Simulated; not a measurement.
# Al3Ni2Pt: one candidate of a structure search, part 2 of 2

The task: take a trial cell of Al3Ni2Pt to zero force and stress.

DFT PBE, scalar-relativistic, plane waves, PAW. The steps go on from the part before.

## Step 4: Final relaxation

The end of the coarse run is made exact in the group found at a tolerance of 0.06 Å and reduced to its primitive cell. The moments had died out, so spin is switched off.

File input.yaml:

```yaml
crystal:
  lattice:
    - [4.1841694465, 0.0, 0.0]
    - [-2.0920847232, 3.6235970344, 0.0]
    - [0.0, 0.0, 5.1721662051]
  atoms:
    - { symbol: Al, position: [0.3333333333, 0.6666666667, 0.685655609] }
    - { symbol: Al, position: [0.0, 0.0, 0.0] }
    - { symbol: Al, position: [0.6666666667, 0.3333333333, 0.314344391] }
    - { symbol: Ni, position: [0.6666666667, 0.3333333333, 0.8340408323] }
    - { symbol: Ni, position: [0.3333333333, 0.6666666667, 0.1659591677] }
    - { symbol: Pt, position: [0.0, 0.0, 0.5] }
basis:
  ecutwfc: 420
kpoints:
  mp_grid: { grid: [12, 12, 8] }
hamiltonian:
  xc: pbe
scf:
  occupations: { method: gaussian, width: 0.1 }
output:
  forces: true
  stress: true
  eigenvalues: true
relax:
  adjacent_minimum: "off"
  f_tol: 0.01
  max_steps: 80
  cell: { stress_tol: 0.05 }
```

Run with:

```console
> dft run input.yaml --threads 1 --pin off --max-ram 2560MiB --backend cpu --events-out ev --progress --plain --runs-dir out
```

The log of the run (excerpt; [...] marks lines left out):

```text
Warning: RAYON_NUM_THREADS=1 ignored (pool sized by the plan → 1); use --threads N
[...]
Pseudopotentials: kind: paw
Pseudopotential: Al, paw, valence charge 3, recommended cutoff 420 eV (normal), Al.paw
Pseudopotential: Ni, paw, valence charge 18, recommended cutoff 420 eV (normal), Ni.paw
Pseudopotential: Pt, paw, valence charge 18, recommended cutoff 420 eV (normal), Pt.paw
Functional definition: PBE
[...]
Crystal: 6 atoms, lattice volume = 78.419 Å³
Basis set: ecut = 420 eV, 1499 PW (Γ), exchange–correlation on 60×60×72 points (8 copies of the dense FFT grid, shifted against one another)
Bands: 38, of which v1, the nominal top of the filled ones, is band 32 counted from 1 (31 counted from 0)
Symmetry: 12 space group operations
Space group: P-3m1 (ITA 164), of the structure as read, at distance tolerance 4.3e-5 Å
k-points: 131 of 1152
[...]
--- Relaxed structure (3 steps of the walk, 3 accepted, 1 SCFs on fresh bases) ---
  F+E_penalty+E_count = -25819.47454113 eV   max|allowed force component| = 3.447e-3 eV/Å   (the final SCF, on the basis selected at the relaxed cell)
  cell:  # Å, volume = 78.3239 Å³
    - [4.182935221008622, -2.885902302530929e-11, -7.118745357925456e-20]
    - [-2.0914676104793184, 3.622528163792571, -1.9448774003360443e-19]
    - [-8.799675690657724e-20, -3.284083676585066e-19, 5.168936239016358]
  atoms:
    - { symbol: Al, position: [0.33333333333333326, 0.6666666666666667, 0.6850657378540204] }
    - { symbol: Al, position: [1.6123337365551224e-35, -8.76600495654499e-37, 3.493707566913424e-21] }
    - { symbol: Al, position: [0.6666666666666665, 0.3333333333333333, 0.3149342621459796] }
    - { symbol: Ni, position: [0.6666666666666665, 0.3333333333333333, 0.8338271378630027] }
    - { symbol: Ni, position: [0.33333333333333326, 0.6666666666666667, 0.16617286213699722] }
    - { symbol: Pt, position: [1.8055593228630336e-35, 1.2037062152420224e-35, 0.49999999999999994] }
```

Wall time 89 s (1 thread of Intel Xeon at 2.70GHz, shared host); peak memory 0.6 GiB.

Relaxation path:

| step | E - E(step 1) (eV/cell) | largest force component (eV/Å) | pressure (GPa) | volume (Å³) |
| --- | --- | --- | --- | --- |
| 1 | 0.0000 | 0.0271 | -0.19 | 78.42 |
| 2 | -0.0002 | 0.0107 | 0.02 | 78.32 |
| 3 | -0.0002 | 0.0034 | 0.02 | 78.32 |
| 4 | -0.0002 | 0.0034 | 0.01 | 78.32 |

Step 1 is the start. Step 4 repeats the geometry before it on a plane-wave basis chosen anew for that cell, so its energy need not be comparable with the rows above.

|  | before | after | change |
| --- | --- | --- | --- |
| a (Å) | 4.184 | 4.183 | 0.0 % |
| b (Å) | 4.184 | 4.183 | 0.0 % |
| c (Å) | 5.172 | 5.169 | -0.1 % |
| volume (Å³/atom) | 13.07 | 13.05 | -0.1 % |
| shortest distance (Å) | 2.484 | 2.487 | +0.1 % |
| space group (0.01 Å) | P-3m1 | P-3m1 | same |

Forces and stress were held to the start's 12 operations: a distortion of lower symmetry was not tested.

## Step 5: What came out

This closing draws on all 2 parts. Changes of volume or cell count from the first structure of part 1.

| quantity | value |
| --- | --- |
| symmetry at the end (tolerance 0.05 Å) | space group P-3m1 (No. 164) |
| conventional cell | a = 4.183 Å, b = 4.183 Å, c = 5.169 Å, α = 90.00°, β = 90.00°, γ = 120.00° |
| volume | 13.05 Å³/atom |
| energy over the elements | -0.75 eV/atom |
| gap on the mesh | none (metal) |

In words: The space group P-3m1 (No. 164) is kept, and the volume per atom shrinks by 5.7 % from the first guess. A negative formation energy is needed for stability but isn't enough; other structures and compounds were not set against it here. No finished test with a distortion of lower symmetry is shown, so the end may be a saddle point. Spin-orbit coupling is left out for Pt. A spin-polarised run here lost its starting moments, which speaks against magnetism, though one start doesn't rule it out. Other magnetic orders were not searched.
